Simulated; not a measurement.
# VSe: magnetic order and moments, part 2 of 2

The task, for VSe: find which magnetic order is lowest.

DFT PBE, scalar-relativistic, plane waves, PAW for the base; runs at other levels say so in their headings and inputs.

## (4) Start: antiferromagnetic, doubled cell, propagation vector (0, 1/2, 1/2), with U = 7 eV

Input file input.yaml:

```yaml
crystal:
  lattice:
    - [3.1092007727, 0.0, 0.0]
    - [0.0, 3.1092007727, 3.1092007727]
    - [0.0, 0.0, 6.2184015454]
  atoms:
    - { symbol: V, position: [1.0, 1.0, 0.0], spin: 3.0 }
    - { symbol: Se, position: [0.5, 0.5, 0.0] }
    - { symbol: V, position: [1.0, 1.0, 0.5], spin: -3.0 }
    - { symbol: Se, position: [0.5, 0.5, 0.5] }
basis:
  ecutwfc: 420
kpoints:
  mp_grid: { grid: [14, 14, 7] }
hamiltonian:
  xc: pbe
  hubbard: { sites: [{ species: V, l: d, u_eff: 7.0 }] }
scf:
  occupations: { method: gaussian, width: 0.05 }
output:
  forces: true
  stress: true
  eigenvalues: true
  populations: true
magnetization:
  spin_polarized: true
```

Output:

```text
Warning: RAYON_NUM_THREADS=2 ignored (pool sized by the plan → 2); use --threads N
V: projections on atomic orbitals take those of the free atom [Ne] 3s2 3p6 3d3 4s2, of charge +0.00 (hamiltonian.pseudopotentials.projection_atoms); the dataset's partial waves leave at most 5.8e-7 of an orbital's norm unspanned inside its sphere
Se: projections on atomic orbitals take those of the free atom [Ar] 3d10 4s2 4p4, of charge +0.00 (hamiltonian.pseudopotentials.projection_atoms); the dataset's partial waves leave at most 2.3e-6 of an orbital's norm unspanned inside its sphere
Engine: dft, aarch64-unknown-linux-gnu
Pseudopotentials: kind: paw
Pseudopotential: V, paw, valence charge 13, recommended cutoff 420 eV (normal), V.paw
Pseudopotential: Se, paw, valence charge 16, recommended cutoff 420 eV (normal), Se.paw
Functional definition: PBE
  parameter kappa = 0.804
  parameter beta = 0.06672455060314922
  exchange = pbe_x(kappa = kappa, mu = beta*pi^2/3)
  correlation = pbe_c(beta = beta)
Crystal: 4 atoms, lattice volume = 60.114 Å³
Basis set: ecut = 420 eV, 1163 PW (Γ), exchange–correlation on 48×60×90 points (8 copies of the dense FFT grid, shifted against one another)
Bands: 39, of which v1, the nominal top of the filled ones, is band 29 counted from 1 (28 counted from 0)
Symmetry: 16 space group operations
Space group: P4/mmm (ITA 123), of the structure as read, at distance tolerance 3.9e-5 Å
Magnetic group: BNS 123.349 (UNI 1009), of the structure as read, at distance tolerance 3.9e-5 Å
k-points: 160 of 1372
Non-local potential: V, projectors of the file, l = 0: 3, l = 1: 2, l = 2: 3, l = 3: 1
Non-local potential: Se, projectors of the file, l = 0: 2, l = 1: 2, l = 2: 3, l = 3: 1
PAW form: soft (Blöchl's): semilocal exchange-correlation on the pseudo side does not see the compensation charge
PAW one-centre angular grid: V, 590 points (default); XC on 64 Gauss nodes
PAW one-centre angular grid: Se, 590 points (default); XC on 64 Gauss nodes
Initial density: superposition of atomic densities (chi_scale 0.1, normalization cell, long waves kept (reshape's long-wave potential 0.00 eV rms))
Starting moments: Σ|m| = 6 μB on 2 of 4 sites
Starting magnetic order: antiferromagnet; a translation exchanges its spin sublattices: spin-degenerate at every k-point
Initial wavefunctions: pseudopotential atomic-orbital guess
Functional: x = pbe(κ = 0.804, μ = 0.2195149727645171), c = pbe(β = 0.06672455060314922)
the translation (0, 0, 0.5) carries every atom to within crystal.symmetry.tolerance of an atom of its element with the starting moment reversed, but both spin channels are solved: the dense FFT box has an odd point count along it
SCF iter   1: F=—  HF=-16758.029258 eV  |F-HF|=—  |Δ(HF+E_count)|=         —  Δρ=1.22e-1 (↑1.22e-1 ↓1.22e-1)  dr2=3.62e1  dr2_m=2.07e0  M=0.000 μB ∫|m|=8.499 μB  β_m=1.00  ethr=3.10e-3  ⟨swp⟩=4.1  Hψ=40591  notcnv=0  defer=22
preconditioner: auto → Kerker (q_TF=auto, 2.712 Å⁻¹)  [metal: Δε(μ)=0.003 eV  Ē_g=9.264 eV  σ=0.050 eV  W_gap=0.04  n_scr=18 (ndim 8)  ℏωp=22.5 eV  f_vac=0.000  D(μ)=1.53/eV (n_scr^D=10)]
spin=Collinear: Kerker preconditioning applied to the charge; magnetization (m = ρ↑ − ρ↓) channel mixes plain (no charge-response kernel on spin).
SCF iter   2: F=—  HF=-16754.301609 eV  |F-HF|=—  |Δ(HF+E_count)|=    3.73e0  Δρ=4.60e-2 (↑4.60e-2 ↓4.60e-2)  dr2=7.92e0  dr2_m=1.27e-1  M=-0.000 μB ∫|m|=7.974 μB  β_m=0.30  ethr=3.10e-3  ⟨swp⟩=3.0  Hψ=27889  notcnv=0  defer=1208
SCF iter   3: F=—  HF=-16753.456262 eV  |F-HF|=—  |Δ(HF+E_count)|=   8.45e-1  Δρ=4.52e-2 (↑4.52e-2 ↓4.52e-2)  dr2=4.11e-1  dr2_m=9.26e-1  M=-0.000 μB ∫|m|=7.085 μB  β_m=0.30  ethr=3.10e-3  ⟨swp⟩=3.0  Hψ=21058  notcnv=0  defer=1246
SCF iter   4: F=—  HF=-16753.690632 eV  |F-HF|=—  |Δ(HF+E_count)|=   2.34e-1  Δρ=2.23e-2 (↑2.23e-2 ↓2.23e-2)  dr2=4.02e-1  dr2_m=2.15e-1  M=0.000 μB ∫|m|=7.275 μB  β_m=1.00  ethr=7.09e-4  ⟨swp⟩=3.1  Hψ=27084  notcnv=0  defer=1146
SCF iter   5: F=—  HF=-16753.945701 eV  |F-HF|=—  |Δ(HF+E_count)|=   2.55e-1  Δρ=1.21e-2 (↑1.21e-2 ↓1.21e-2)  dr2=1.33e-1  dr2_m=5.58e-2  M=0.000 μB ∫|m|=6.958 μB  β_m=0.30  ethr=6.93e-4  ⟨swp⟩=2.8  Hψ=17858  notcnv=0  defer=1120
SCF iter   6: F=—  HF=-16754.040361 eV  |F-HF|=—  |Δ(HF+E_count)|=   9.47e-2  Δρ=5.77e-3 (↑5.77e-3 ↓5.77e-3)  dr2=4.26e-3  dr2_m=1.59e-2  M=0.000 μB ∫|m|=7.012 μB  β_m=1.00  ethr=2.29e-4  ⟨swp⟩=3.0  Hψ=21164  notcnv=0  defer=1098
SCF iter   7: F=—  HF=-16754.140248 eV  |F-HF|=—  |Δ(HF+E_count)|=   9.99e-2  Δρ=3.01e-3 (↑3.01e-3 ↓3.01e-3)  dr2=1.11e-2  dr2_m=1.60e-3  M=0.000 μB ∫|m|=7.006 μB  β_m=1.00  ethr=7.35e-6  ⟨swp⟩=2.7  Hψ=24576  notcnv=0  defer=1116
SCF iter   8: F=—  HF=-16754.212291 eV  |F-HF|=—  |Δ(HF+E_count)|=   7.20e-2  Δρ=1.77e-3 (↑1.77e-3 ↓1.77e-3)  dr2=8.18e-4  dr2_m=1.02e-3  M=0.000 μB ∫|m|=6.955 μB  β_m=0.30  ethr=7.35e-6  ⟨swp⟩=2.1  Hψ=24706  notcnv=0  defer=1108
SCF iter   9: F=—  HF=-16754.296033 eV  |F-HF|=—  |Δ(HF+E_count)|=   8.37e-2  Δρ=4.84e-3 (↑4.84e-3 ↓4.84e-3)  dr2=2.35e-2  dr2_m=6.72e-3  M=0.000 μB ∫|m|=6.883 μB  β_m=0.30  ethr=1.41e-6  ⟨swp⟩=2.2  Hψ=23911  notcnv=0  defer=1104
SCF iter  10: F=—  HF=-16754.408643 eV  |F-HF|=—  |Δ(HF+E_count)|=   1.13e-1  Δρ=9.26e-3 (↑9.26e-3 ↓9.26e-3)  dr2=1.08e-1  dr2_m=1.67e-2  M=0.000 μB ∫|m|=6.800 μB  β_m=0.30  ethr=1.41e-6  ⟨swp⟩=2.2  Hψ=23094  notcnv=0  defer=1096
SCF iter  11: F=—  HF=-16754.536052 eV  |F-HF|=—  |Δ(HF+E_count)|=   1.27e-1  Δρ=1.08e-2 (↑1.08e-2 ↓1.08e-2)  dr2=1.52e-1  dr2_m=1.88e-2  M=0.000 μB ∫|m|=6.752 μB  β_m=0.30  ethr=1.41e-6  ⟨swp⟩=2.2  Hψ=22317  notcnv=0  defer=1090
SCF iter  12: F=—  HF=-16754.667218 eV  |F-HF|=—  |Δ(HF+E_count)|=   1.31e-1  Δρ=1.22e-2 (↑1.22e-2 ↓1.22e-2)  dr2=2.03e-1  dr2_m=1.88e-2  M=0.000 μB ∫|m|=6.712 μB  β_m=0.30  ethr=1.41e-6  ⟨swp⟩=2.1  Hψ=22861  notcnv=0  defer=1062
SCF iter  13: F=—  HF=-16754.781106 eV  |F-HF|=—  |Δ(HF+E_count)|=   1.14e-1  Δρ=1.28e-2 (↑1.28e-2 ↓1.28e-2)  dr2=2.26e-1  dr2_m=1.55e-2  M=0.000 μB ∫|m|=6.691 μB  β_m=0.30  ethr=1.41e-6  ⟨swp⟩=2.1  Hψ=22535  notcnv=0  defer=1044
SCF iter  14: F=—  HF=-16754.858192 eV  |F-HF|=—  |Δ(HF+E_count)|=   7.71e-2  Δρ=1.25e-2 (↑1.25e-2 ↓1.25e-2)  dr2=2.08e-1  dr2_m=1.18e-2  M=0.000 μB ∫|m|=6.687 μB  β_m=0.30  ethr=1.41e-6  ⟨swp⟩=2.2  Hψ=23055  notcnv=0  defer=1034
SCF iter  15: F=—  HF=-16754.920008 eV  |F-HF|=—  |Δ(HF+E_count)|=   6.18e-2  Δρ=1.27e-2 (↑1.27e-2 ↓1.27e-2)  dr2=2.10e-1  dr2_m=9.47e-3  M=0.000 μB ∫|m|=6.681 μB  β_m=0.30  ethr=1.41e-6  ⟨swp⟩=2.1  Hψ=21350  notcnv=0  defer=1016
Mixer restart at iter 15: flushing history
spin-set hold released at iteration 15 (site moments contracting): the magnetisation degrees of freedom join the quasi-Newton model from the next iteration; the mixer history was flushed
SCF iter  16: F=—  HF=-16754.923519 eV  |F-HF|=—  |Δ(HF+E_count)|=   3.51e-3  Δρ=9.66e-3 (↑9.66e-3 ↓9.66e-3)  dr2=1.04e-1  dr2_m=7.60e-3  M=0.000 μB ∫|m|=6.714 μB  β_m=0.65  ethr=1.41e-6  ⟨swp⟩=2.7  Hψ=24807  notcnv=0  defer=1010
SCF iter  17: F=—  HF=-16754.963060 eV  |F-HF|=—  |Δ(HF+E_count)|=   3.95e-2  Δρ=2.25e-3 (↑2.25e-3 ↓2.25e-3)  dr2=7.69e-3  dr2_m=6.15e-4  M=0.000 μB ∫|m|=6.760 μB  β_m=0.71  ethr=1.41e-6  ⟨swp⟩=2.9  Hψ=26928  notcnv=0  defer=1020
SCF iter  18: F=—  HF=-16754.967523 eV  |F-HF|=—  |Δ(HF+E_count)|=   4.46e-3  Δρ=1.02e-3 (↑1.02e-3 ↓1.02e-3)  dr2=2.80e-3  dr2_m=1.10e-4  M=-0.000 μB ∫|m|=6.782 μB  β_m=0.84  ethr=1.41e-6  ⟨swp⟩=2.2  Hψ=24638  notcnv=0  defer=1026
SCF iter  19: F=—  HF=-16754.967221 eV  |F-HF|=—  |Δ(HF+E_count)|=   3.02e-4  Δρ=3.81e-4 (↑3.81e-4 ↓3.81e-4)  dr2=2.04e-4  dr2_m=3.20e-5  M=0.000 μB ∫|m|=6.777 μB  β_m=0.92  ethr=1.41e-6  ⟨swp⟩=2.1  Hψ=22308  notcnv=0  defer=1026
SCF iter  20: F=—  HF=-16754.967215 eV  |F-HF|=—  |Δ(HF+E_count)|=   5.62e-6  Δρ=2.37e-4 (↑2.37e-4 ↓2.36e-4)  dr2=8.45e-5  dr2_m=1.05e-5  M=-0.000 μB ∫|m|=6.776 μB  β_m=0.96  ethr=3.52e-7  ⟨swp⟩=2.0  Hψ=19908  notcnv=0  defer=1026
SCF iter  21: F=—  HF=-16754.967201 eV  |F-HF|=—  |Δ(HF+E_count)|=   1.41e-5  Δρ=5.32e-5 (↑5.32e-5 ↓5.30e-5)  dr2=4.86e-6  dr2_m=5.77e-7  M=0.000 μB ∫|m|=6.777 μB  β_m=0.91  ethr=1.46e-7  ⟨swp⟩=2.0  Hψ=19945  notcnv=0  defer=1026
SCF iter  22: F=—  HF=-16754.967200 eV  |F-HF|=—  |Δ(HF+E_count)|=   1.13e-6  Δρ=2.55e-5 (↑2.54e-5 ↓2.55e-5)  dr2=1.08e-6  dr2_m=1.06e-7  M=-0.000 μB ∫|m|=6.777 μB  β_m=0.96  ethr=8.37e-9  ⟨swp⟩=2.0  Hψ=20054  notcnv=0  defer=1026
SCF iter  23: F=-16754.967200 eV  HF=-16754.967200 eV  |F-HF|=1.93e-9  |Δ(HF+E_count)|=   1.73e-8  Δρ=3.30e-6 (↑3.11e-6 ↓3.30e-6)  dr2=1.72e-8  dr2_m=2.33e-9  M=0.000 μB ∫|m|=6.777 μB  ethr=1.72e-10  ⟨swp⟩=7.7  Hψ=54166  notcnv=0
SCF 1 converged in 23 iterations: F = -16754.967200 eV  dr2 = 1.72e-8
Symmetry: 8 space group operations
k-points: 256 of 1372
Initial density: read from a saved state, or passed on in memory by an earlier SCF of this step, an earlier step, the calling program or the single point that the run made first
Starting moments: Σ|m| = 6 μB on 2 of 4 sites; this step starts from the density that it was given
Initial wavefunctions: those read from a saved state, or passed on in memory by an earlier step or the calling program
the translation (0, 0, 0.5) carries every atom to within crystal.symmetry.tolerance of an atom of its element with the starting moment reversed, but both spin channels are solved: the run starts from a saved state that isn't shown to keep it, or this solve from the single point that its walk made first
iter 1 solved again at ethr=2.97e-11 eV; its pass at ethr=1.72e-6 eV (dr2=1.72e-8 eV) is discarded
SCF iter   1: F=—  HF=-16754.967200 eV  |F-HF|=—  |Δ(HF+E_count)|=         —  Δρ=3.30e-6 (↑3.11e-6 ↓3.30e-6)  dr2=1.72e-8  dr2_m=2.34e-9  M=0.000 μB ∫|m|=6.777 μB  ethr=2.97e-11  ⟨swp⟩=1.0  Hψ=83248  notcnv=0
preconditioner: auto → Kerker (q_TF=auto, 2.712 Å⁻¹)  [metal: Δε(μ)=0.007 eV  Ē_g=10.801 eV  σ=0.050 eV  W_gap=0.08  n_scr=18 (ndim 8)  ℏωp=22.5 eV  f_vac=0.000  D(μ)=1.20/eV (n_scr^D=4)]
spin=Collinear: Kerker preconditioning applied to the charge; magnetization (m = ρ↑ − ρ↓) channel mixes plain (no charge-response kernel on spin).
SCF iter   2: F=—  HF=-16754.967212 eV  |F-HF|=—  |Δ(HF+E_count)|=   1.16e-5  Δρ=8.86e-5 (↑8.86e-5 ↓8.32e-5)  dr2=7.03e-6  dr2_m=5.42e-7  M=0.000 μB ∫|m|=6.776 μB  ethr=1.72e-6  ⟨swp⟩=1.0  Hψ=61552  notcnv=0
SCF iter   3: F=—  HF=-16754.967209 eV  |F-HF|=—  |Δ(HF+E_count)|=   2.18e-6  Δρ=2.16e-5 (↑1.44e-5 ↓2.16e-5)  dr2=6.10e-7  dr2_m=6.50e-8  M=0.000 μB ∫|m|=6.776 μB  ethr=1.76e-8  ⟨swp⟩=1.0  Hψ=49911  notcnv=0
SCF iter   4: F=-16754.967209 eV  HF=-16754.967209 eV  |F-HF|=1.47e-8  |Δ(HF+E_count)|=   1.03e-7  Δρ=3.48e-6 (↑3.48e-6 ↓3.33e-6)  dr2=1.52e-8  dr2_m=1.85e-9  M=-0.000 μB ∫|m|=6.776 μB  ethr=1.72e-10  ⟨swp⟩=1.2  Hψ=42611  notcnv=0
an SCF along what the orbitals of the run's state read of its open shells (or to have them read: on a GPU, or by another smearing), with 8 of the crystal's symmetry operations given up (256 k-points in place of 160), reached no lower state that the run goes on to. This is no proof of a minimum
SCF converged after 23 iterations
Magnetization: 0.0000 μB (29.0000 up, 29.0000 down)
Absolute magnetization: 6.7825 μB (∫|ρ↑−ρ↓|, with the PAW one-centre terms)
Spin contamination: 3.4817 ħ² per cell (⟨S²⟩ above its minimum at these occupations)
Per-site moments (μB) at R_I (Å): [(2.880430191563173, 1.1107168275325676), (-8.362158892405905e-9, 1.1107168275325676), (-2.880429036496723, 1.1107168275325676), (-8.362158806741095e-9, 1.1107168275325676)]
Free energy (F): -16754.967200 eV
Harris-Foulkes:  -16754.967200 eV  (|F-HF|=1.93e-9)
Internal energy: -16754.965706 eV  (E = F + TS)
E sigma→0 (E₀):  -16754.966453 eV
Entropy (-TS):   -0.001494 eV (-0.374 meV/atom)
Fermi energy:    16.285107 eV
--- Per-component energies (eV) ---
  E_band       = -828.315231
  E_kinetic    = 926.788049
  E_local      = -5551.525267  (includes V_loc(G=0)·N_el)
  E_nonlocal   = -1264.864980
  E_hartree    = 2792.057548
  E_xc         = -474.001206
  E_vxc        = -533.235797  (∫ρ·V_xc dr)
  E_hubbard    = 5.584798  (on-site DFT+U / exact-exchange correction)
  E_vhub       = -16.160575  (the Hubbard potential's part of the band-sum identity)
  E_paw        = -6059.315994  (= ΣΔE_a)
  E_vpaw       = 26.565904  (= ΣTr[D̂ρ^β])
  E_aug_tail   = -0.000461  (compensation charges beyond the density's cutoff)
  E_ewald      = -7129.688193
  E_smearing   = -0.001494  (= −TS)
  E_closure    = 0.000000  (closes the sum)
  Σ components = -16754.967200   (vs F -16754.967200, Δ=0.00e0)
--- Forces (eV/Å), atoms counted from 1 ---
  atom   1  V      0.00000000    -0.00000000     0.00000000
  atom   2  Se     0.00000000    -0.00000000     0.00000000
  atom   3  V      0.00000000    -0.00000000    -0.00000000
  atom   4  Se     0.00000000    -0.00000000     0.00000000
  max |Σ_I F_I| component: 5.21e-29 eV/Å
--- Stress (GPa, compression-positive) ---
       30.523984       0.000000      -0.000000
        0.000000      38.472024       0.000000
        0.000000       0.000000      38.472024
  P = ⅓ Tr σ = 35.8227 GPa (358.227 kbar)
--- Band table (eV; the first three rows and the last of 320) ---
  k-point 0 ↑: bands = ["-47.9297", "-45.0840", "-31.6588", "-31.6542", "-31.6542", "-31.6541", "-31.6309", "-31.6309", "-31.6231", "-31.6158", "-31.6108", "-31.6095", "-22.0112", "-22.0112", "-21.5954", "-19.3796", "-19.3796", "-18.3528", "0.2630", "3.2081", "10.3205", "10.3205", "11.3864", "11.8837", "14.5141", "14.5141", "15.0947", "15.1628", "15.1628", "17.0062", "17.3490", "19.5365", "20.4667", "21.2550", "21.3941", "21.9910", "21.9910", "21.9969", "25.7161"]
  k-point 1 ↑: bands = ["-47.9300", "-45.0837", "-31.6586", "-31.6544", "-31.6543", "-31.6542", "-31.6309", "-31.6308", "-31.6224", "-31.6156", "-31.6111", "-31.6102", "-22.0114", "-22.0104", "-21.5952", "-19.3810", "-19.3805", "-18.3527", "0.3858", "3.0467", "10.2170", "10.3377", "11.5573", "11.8831", "14.1187", "14.5192", "14.5776", "15.0298", "15.4078", "17.1479", "17.7471", "19.6171", "21.0699", "21.4594", "21.5760", "21.9778", "22.0208", "22.2425", "25.5923"]
  k-point 2 ↑: bands = ["-47.9305", "-45.0827", "-31.6580", "-31.6551", "-31.6545", "-31.6542", "-31.6309", "-31.6308", "-31.6205", "-31.6150", "-31.6121", "-31.6119", "-22.0119", "-22.0087", "-21.5948", "-19.3843", "-19.3825", "-18.3523", "0.7418", "2.5919", "10.2046", "10.3761", "11.7616", "11.8885", "13.5449", "13.6593", "14.5308", "14.7437", "15.6024", "17.5808", "18.6679", "19.8043", "21.1540", "21.8773", "21.9480", "22.3263", "22.8629", "22.9284", "24.8300"]
  k-point 159 ↓: bands = ["-47.9165", "-45.0748", "-31.6581", "-31.6551", "-31.6494", "-31.6494", "-31.6338", "-31.6311", "-31.6166", "-31.6166", "-31.6109", "-31.6109", "-22.0003", "-22.0003", "-21.7211", "-19.3664", "-19.3664", "-18.4888", "2.9092", "2.9092", "10.1649", "10.1649", "10.2937", "10.5067", "11.7159", "13.4154", "14.6979", "14.6979", "17.0178", "17.2138", "17.4178", "18.6919", "19.2764", "20.3931", "21.6159", "21.6159", "23.6911", "24.4144", "27.0245"]
Occupation matrices written to <dir>
--- Löwdin populations: 4 sites ---
  site symbol       q [e]    m [muB]
     0      V     12.3609     3.3784
     1     Se     16.4999     0.0000
     2      V     12.3609    -3.3784
     3     Se     16.4999     0.0000
  spilling = 0.004800 (of n_electrons = 58.000000)
```

Wall time 5.9 min (2 threads of an Arm CPU, shared host); peak memory 3.1 GiB.

Result: -4188.7416 eV/atom at zero smearing, pressure 35.82 GPa and no gap on the mesh. Site moments in spheres: V +2.88, V -2.88 μB; cell moment 0.00 μB. The log warns that the count of filled bands differs between k-points.

These runs hit the time limit and are left out: ferromagnetic.

## (5) Results

The summary covers parts 1 to 2.

| quantity | value |
| --- | --- |
| no spin polarisation with U = 4 eV | pressure 10.1 GPa, no gap on the mesh |
| antiferromagnetic, doubled cell, propagation vector (0, 1/2, 1/2) with U = 4 eV | stopped at the time limit |
| antiferromagnetic, doubled cell, propagation vector (0, 1/2, 1/2) with U = 7 eV | pressure 35.8 GPa, no gap on the mesh, moments V +2.88, V -2.88 μB |

**Reading.** Too few runs ended for a comparison; the rows stand as single results. The magnetic state reached may not be the lowest one. 
